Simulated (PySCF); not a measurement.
# InBr2F (SMILES [F][In]([Br])[Br]) at 3 levels

Wanted: a comparison of 3 runs (HF/STO-3G, HF/3-21G, B3LYP/3-21G) of InBr2F. 

The results are computed with PySCF 2.14.0.

### 1 The molecule

The species is InBr2F (4 atoms), meant as a singlet with charge 0. As SMILES, `[F][In]([Br])[Br]`. The shape is that of a PBE0-D4/def2-TZVP optimisation.

Bond lengths: F1–In2 1.930 Å, In2–Br3 2.426 Å, In2–Br4 2.426 Å. Angles: F1–In2–Br3 117.1°, F1–In2–Br4 117.1°, Br3–In2–Br4 125.8°.

### 2 Energy and forces at HF/STO-3G (run 1)

job.py

```python
# [F][In]([Br])[Br]
from pyscf import gto

system = gto.M(
    atom=[
    ('F', (0.420800, 1.189000, 1.538500)),
    ('In', (0.028100, 0.026900, 0.048700)),
    ('Br', (1.203500, -2.093300, -0.037700)),
    ('Br', (-1.596800, 0.817200, -1.569800)),
],
    charge=0,
    max_memory=1860,
    basis='sto-3g',
    verbose=3,
)

hf = system.RHF()
hf.conv_tol = 1e-10
hf.kernel()
if not hf.converged:
    hf = hf.newton().run(hf.mo_coeff, hf.mo_occ)

energy = hf.e_tot
print('Final energy', energy)
grad = hf.nuc_grad_method().kernel()
dip = hf.dip_moment()
pop, q = hf.mulliken_pop()
```

Command:

```bash
$ OMP_NUM_THREADS=1 python job.py
```

Standard output:

```text
converged SCF energy = -10870.4213238019
Final energy -10870.421323801876
--------------- RHF gradients ---------------
         x                y                z
0 F     0.0062720945     0.0185623272     0.0237968413
1 In    -0.0037789918    -0.0112030077    -0.0143559986
2 Br     0.0088670279    -0.0141901107     0.0008138348
3 Br    -0.0113601306     0.0068307911    -0.0102546775
----------------------------------------------
Dipole moment(X, Y, Z, Debye):  0.12297,  0.36320,  0.46563
 ** Mulliken pop  **
pop of  0 F 1s            1.99935
pop of  0 F 2s            1.96365
pop of  0 F 2px           1.91220
pop of  0 F 2py           1.78039
pop of  0 F 2pz           1.67034
pop of  1 In 1s           2.00000
pop of  1 In 2s           1.99967
pop of  1 In 3s           1.99838
pop of  1 In 4s           2.00975
pop of  1 In 5s           0.88379
pop of  1 In 2px          2.00006
pop of  1 In 2py          2.00006
pop of  1 In 2pz          2.00006
pop of  1 In 3px          1.99793
pop of  1 In 3py          1.99802
pop of  1 In 3pz          1.99805
pop of  1 In 4px          1.99147
pop of  1 In 4py          1.99356
pop of  1 In 4pz          1.99328
pop of  1 In 5px          0.37959
pop of  1 In 5py          0.47602
pop of  1 In 5pz          0.44262
pop of  1 In 3dxy         1.99942
pop of  1 In 3dyz         1.99957
pop of  1 In 3dz^2        1.99978
pop of  1 In 3dxz         1.99942
pop of  1 In 3dx2-y2      1.99977
pop of  1 In 4dxy         1.98154
pop of  1 In 4dyz         1.98641
pop of  1 In 4dz^2        1.99329
pop of  1 In 4dxz         1.98152
pop of  1 In 4dx2-y2      1.99283
pop of  2 Br 1s           2.00000
pop of  2 Br 2s           1.99982
pop of  2 Br 3s           1.99960
pop of  2 Br 4s           1.97101
pop of  2 Br 2px          1.99994
pop of  2 Br 2py          1.99986
pop of  2 Br 2pz          1.99999
pop of  2 Br 3px          1.99688
pop of  2 Br 3py          1.99238
pop of  2 Br 3pz          1.99921
pop of  2 Br 4px          1.81594
pop of  2 Br 4py          1.55979
pop of  2 Br 4pz          1.95574
pop of  2 Br 3dxy         1.99950
pop of  2 Br 3dyz         1.99993
pop of  2 Br 3dz^2        1.99978
pop of  2 Br 3dxz         1.99998
pop of  2 Br 3dx2-y2      1.99975
pop of  3 Br 1s           2.00000
pop of  3 Br 2s           1.99982
pop of  3 Br 3s           1.99960
pop of  3 Br 4s           1.97101
pop of  3 Br 2px          1.99991
pop of  3 Br 2py          1.99997
pop of  3 Br 2pz          1.99991
pop of  3 Br 3px          1.99498
pop of  3 Br 3py          1.99821
pop of  3 Br 3pz          1.99529
pop of  3 Br 4px          1.70660
pop of  3 Br 4py          1.89605
pop of  3 Br 4pz          1.72883
pop of  3 Br 3dxy         1.99984
pop of  3 Br 3dyz         1.99984
pop of  3 Br 3dz^2        1.99991
pop of  3 Br 3dxz         1.99945
pop of  3 Br 3dx2-y2      1.99988
 ** Mulliken atomic charges  **
charge of    0F =     -0.32593
charge of    1In =      0.90412
charge of    2Br =     -0.28909
charge of    3Br =     -0.28910
```

Run time: 8.4 s. Hardware: 1 thread of Intel Xeon at 2.70GHz, shared host; peak memory 0.14 GiB.

### 3 Energy and forces at HF/3-21G (run 2)

start.xyz

```xyz
4

F      0.420800     1.189000     1.538500
In     0.028100     0.026900     0.048700
Br     1.203500    -2.093300    -0.037700
Br    -1.596800     0.817200    -1.569800
```

input.py

```python
from pyscf import gto

system = gto.M(
    atom='start.xyz',
    charge=0,
    spin=0,
    basis='3-21g',
    max_memory=1860,
    verbose=4,
)

mf = system.RHF()
mf.conv_tol = 1e-10
mf.kernel()
if not mf.converged:
    mf = mf.newton().run(mf.mo_coeff, mf.mo_occ)

e_final = mf.e_tot
print('E(%s) = %.9f' % ('HF', e_final))
grad = mf.nuc_grad_method().kernel()
dip = mf.dip_moment()
pop, q = mf.mulliken_pop()
```

Command:

```bash
$ OMP_NUM_THREADS=1 python input.py
```

Standard output:

```text
PySCF version 2.14.0

[INPUT] num. atoms = 4
[INPUT] num. electrons = 128
[INPUT] charge = 0
[INPUT] spin (= nelec alpha-beta = 2S) = 0
[INPUT] symmetry False subgroup None
[INPUT] Mole.unit = angstrom
[INPUT] Symbol           X                Y                Z      unit          X                Y                Z       unit  Magmom
[INPUT]  1 F      0.420800000000   1.189000000000   1.538500000000 AA    0.795196753217   2.246884362108   2.907343642643 Bohr   0.0
[INPUT]  2 In     0.028100000000   0.026900000000   0.048700000000 AA    0.053101304100   0.050833632751   0.092029662266 Bohr   0.0
[INPUT]  3 Br     1.203500000000  -2.093300000000  -0.037700000000 AA    2.274285390914  -3.955763696552  -0.071242674896 Bohr   0.0
[INPUT]  4 Br    -1.596800000000   0.817200000000  -1.569800000000 AA   -3.017514675705   1.544284188995  -2.966492070342 Bohr   0.0

nuclear repulsion = 1108.75659509068
number of shells = 38
number of NR pGTOs = 204
number of NR cGTOs = 84
basis = 3-21g
ecp = {}

[... 37 lines left out ...]
converged SCF energy = -10933.8917677912
[... 11 lines left out ...]
Dipole moment(X, Y, Z, Debye): -0.11922, -0.35358, -0.45324
[... 50 lines left out ...]
pop of  2 Br 3py          1.98962
pop of  2 Br 3pz          1.99180
pop of  2 Br 4px          0.76932
pop of  2 Br 4py          0.69603
pop of  2 Br 4pz          0.81296
pop of  2 Br 5px          1.06840
pop of  2 Br 5py          0.92676
pop of  2 Br 5pz          1.13520
pop of  2 Br 3dxy         1.99944
pop of  2 Br 3dyz         1.99992
pop of  2 Br 3dz^2        1.99975
pop of  2 Br 3dxz         1.99998
pop of  2 Br 3dx2-y2      1.99973
pop of  3 Br 1s           1.99982
pop of  3 Br 2s           1.99687
pop of  3 Br 3s           2.00148
pop of  3 Br 4s           0.75377
pop of  3 Br 5s           1.25460
pop of  3 Br 2px          1.99654
pop of  3 Br 2py          1.99671
pop of  3 Br 2pz          1.99655
pop of  3 Br 3px          1.99041
pop of  3 Br 3py          1.99148
pop of  3 Br 3pz          1.99054
pop of  3 Br 4px          0.73676
pop of  3 Br 4py          0.79613
pop of  3 Br 4pz          0.74541
pop of  3 Br 5px          1.01156
pop of  3 Br 5py          1.10158
pop of  3 Br 5pz          1.01724
pop of  3 Br 3dxy         1.99982
pop of  3 Br 3dyz         1.99983
pop of  3 Br 3dz^2        1.99990
pop of  3 Br 3dxz         1.99938
pop of  3 Br 3dx2-y2      1.99988
 ** Mulliken atomic charges  **
charge of    0F =     -0.52787
charge of    1In =      1.28036
charge of    2Br =     -0.37624
charge of    3Br =     -0.37625
```

It took 11 s on 1 thread of Intel Xeon at 2.70GHz, shared host; peak memory 0.17 GiB.

### 4 Energy and forces at B3LYP/3-21G (run 3)

calc.py

```python
import pyscf.grad
from pyscf import gto, dft

mol = gto.M(
    atom='F 0.420800 1.189000 1.538500; In 0.028100 0.026900 0.048700; Br 1.203500 -2.093300 -0.037700; Br -1.596800 0.817200 -1.569800',
    basis='3-21g',
    charge=0,
    spin=0,
    max_memory=1860,
    verbose=3,
)

myscf = dft.RKS(mol, xc='b3lyp')
myscf.conv_tol = 1e-10
myscf.grids.level = 5
myscf.kernel()
if not myscf.converged:
    myscf = myscf.newton().run(myscf.mo_coeff, myscf.mo_occ)

e_tot = myscf.e_tot
print('Final energy', e_tot)
grad = myscf.Gradients().kernel()
myscf.analyze()
```

Command:

```bash
$ OMP_NUM_THREADS=1 python calc.py
```

Standard output:

```text
converged SCF energy = -10940.2645637852
Final energy -10940.264563785191
--------------- RKS gradients ---------------
         x                y                z
0 F     0.0002518902     0.0009270446     0.0012044062
1 In    -0.0044385814    -0.0131823931    -0.0168745755
2 Br    -0.0112558713     0.0200045832     0.0005578083
3 Br     0.0154489139    -0.0078111136     0.0151846670
----------------------------------------------
**** MO energy ****
MO #1   energy= -981.398896380532  occ= 2
MO #2   energy= -479.558706117649  occ= 2
MO #3   energy= -479.558693402094  occ= 2
MO #4   energy= -144.643110306809  occ= 2
MO #5   energy= -134.58234388495   occ= 2
MO #6   energy= -134.581443714769  occ= 2
MO #7   energy= -134.58112952239   occ= 2
MO #8   energy= -62.1040626579039  occ= 2
MO #9   energy= -62.104054754395   occ= 2
MO #10  energy= -55.7089491397697  occ= 2
MO #11  energy= -55.7089082322812  occ= 2
MO #12  energy= -55.7064023829127  occ= 2
MO #13  energy= -55.7062712849252  occ= 2
MO #14  energy= -55.7061495362791  occ= 2
MO #15  energy= -55.7061088874505  occ= 2
MO #16  energy= -27.7350389755355  occ= 2
MO #17  energy= -24.5066547147123  occ= 2
MO #18  energy= -23.5398156279811  occ= 2
MO #19  energy= -23.5357737507164  occ= 2
MO #20  energy= -23.5342875687571  occ= 2
MO #21  energy= -16.3914694972995  occ= 2
MO #22  energy= -16.3900339741361  occ= 2
MO #23  energy= -16.3890889538073  occ= 2
MO #24  energy= -16.3876772576164  occ= 2
MO #25  energy= -16.3871677026897  occ= 2
MO #26  energy= -8.62340248544284  occ= 2
MO #27  energy= -8.62339733245007  occ= 2
MO #28  energy= -6.41474602841398  occ= 2
MO #29  energy= -6.41474047624832  occ= 2
MO #30  energy= -6.40464833726398  occ= 2
MO #31  energy= -6.40464154335206  occ= 2
MO #32  energy= -6.40368067999298  occ= 2
MO #33  energy= -6.40367527068356  occ= 2
MO #34  energy= -4.34389619028525  occ= 2
MO #35  energy= -2.96930968455441  occ= 2
MO #36  energy= -2.96703808310399  occ= 2
MO #37  energy= -2.96176523811644  occ= 2
MO #38  energy= -2.50726733411988  occ= 2
MO #39  energy= -2.50677789368861  occ= 2
MO #40  energy= -2.50390537767247  occ= 2
MO #41  energy= -2.50379773868811  occ= 2
MO #42  energy= -2.5031818744825   occ= 2
MO #43  energy= -2.50310322196417  occ= 2
MO #44  energy= -2.49534639322751  occ= 2
MO #45  energy= -2.49534090560855  occ= 2
MO #46  energy= -2.49532696254721  occ= 2
MO #47  energy= -2.49532503025806  occ= 2
MO #48  energy= -1.10962950963339  occ= 2
MO #49  energy= -0.902661447954435 occ= 2
MO #50  energy= -0.897515023788888 occ= 2
MO #51  energy= -0.891296833693713 occ= 2
MO #52  energy= -0.886516099078465 occ= 2
MO #53  energy= -0.877158190280824 occ= 2
MO #54  energy= -0.773814733903807 occ= 2
MO #55  energy= -0.767076255934358 occ= 2
MO #56  energy= -0.443363302451079 occ= 2
MO #57  energy= -0.373794275414586 occ= 2
MO #58  energy= -0.372753618874311 occ= 2
MO #59  energy= -0.357956617863707 occ= 2
MO #60  energy= -0.334728466151513 occ= 2
MO #61  energy= -0.316965668156907 occ= 2
MO #62  energy= -0.309207197836874 occ= 2
MO #63  energy= -0.306183805923822 occ= 2
MO #64  energy= -0.303283838762416 occ= 2
MO #65  energy= -0.102315097157737 occ= 0
MO #66  energy= -0.0663823064027298 occ= 0
MO #67  energy= 0.0358297454863692 occ= 0
MO #68  energy= 0.0484085170166821 occ= 0
MO #69  energy= 0.108129306260644  occ= 0
MO #70  energy= 0.156894562208737  occ= 0
MO #71  energy= 0.180475789969935  occ= 0
MO #72  energy= 0.232771041773437  occ= 0
MO #73  energy= 0.602485347577264  occ= 0
MO #74  energy= 0.607217499121921  occ= 0
MO #75  energy= 0.608524968288039  occ= 0
MO #76  energy= 0.648256039813932  occ= 0
MO #77  energy= 0.65933699028385   occ= 0
MO #78  energy= 0.662991014407303  occ= 0
MO #79  energy= 0.804115287311306  occ= 0
MO #80  energy= 0.839531787418799  occ= 0
MO #81  energy= 1.86370154034563   occ= 0
MO #82  energy= 1.91938316691852   occ= 0
MO #83  energy= 2.02448879637446   occ= 0
MO #84  energy= 3.19792354219179   occ= 0
 ** Mulliken atomic charges  **
charge of    0F =     -0.37234
charge of    1In =      0.77481
charge of    2Br =     -0.20123
charge of    3Br =     -0.20124
Dipole moment(X, Y, Z, Debye): -0.09604, -0.28469, -0.36494
```

Run time: 24 s. Hardware: 1 thread of Intel Xeon at 2.70GHz, shared host; peak memory 0.85 GiB.

### 5 All runs side by side

```
run        level  integration grid    energy (Eh)  dipole moment (D)  HOMO energy (eV)  LUMO energy (eV)  wall time
  1    HF/STO-3G                 –  -10870.421324               0.60             -8.31              5.11      8.4 s
  2     HF/3-21G                 –  -10933.891768               0.59            -11.59              0.53       11 s
  3  B3LYP/3-21G                 5  -10940.264564               0.47             -8.25             -2.78       24 s
```

### 6 What came out

| quantity | value |
| --- | --- |
| run 3: total energy | -10940.26456 Eh |
| run 3: dipole moment | 0.47 D |
| run 3: HOMO energy | -8.25 eV |
| run 3: LUMO energy | -2.78 eV |
| run 3: HOMO–LUMO gap | 5.47 eV |
| run 3: largest force on an atom | 1.184 eV/Å |

The dipole moment (its size) runs from 0.47 D (B3LYP/3-21G) to 0.60 D (HF/STO-3G). The two ends differ in method and basis. The two dipoles point in opposite directions. The HOMO–LUMO gap runs from 5.47 eV (B3LYP/3-21G) to 13.42 eV (HF/STO-3G). In run 1 the basis is minimal, so the values are rough. In runs 1, 2, 3 relativity is left out where basis or elements ask for it. All runs together took 43 s, the longest 24 s.
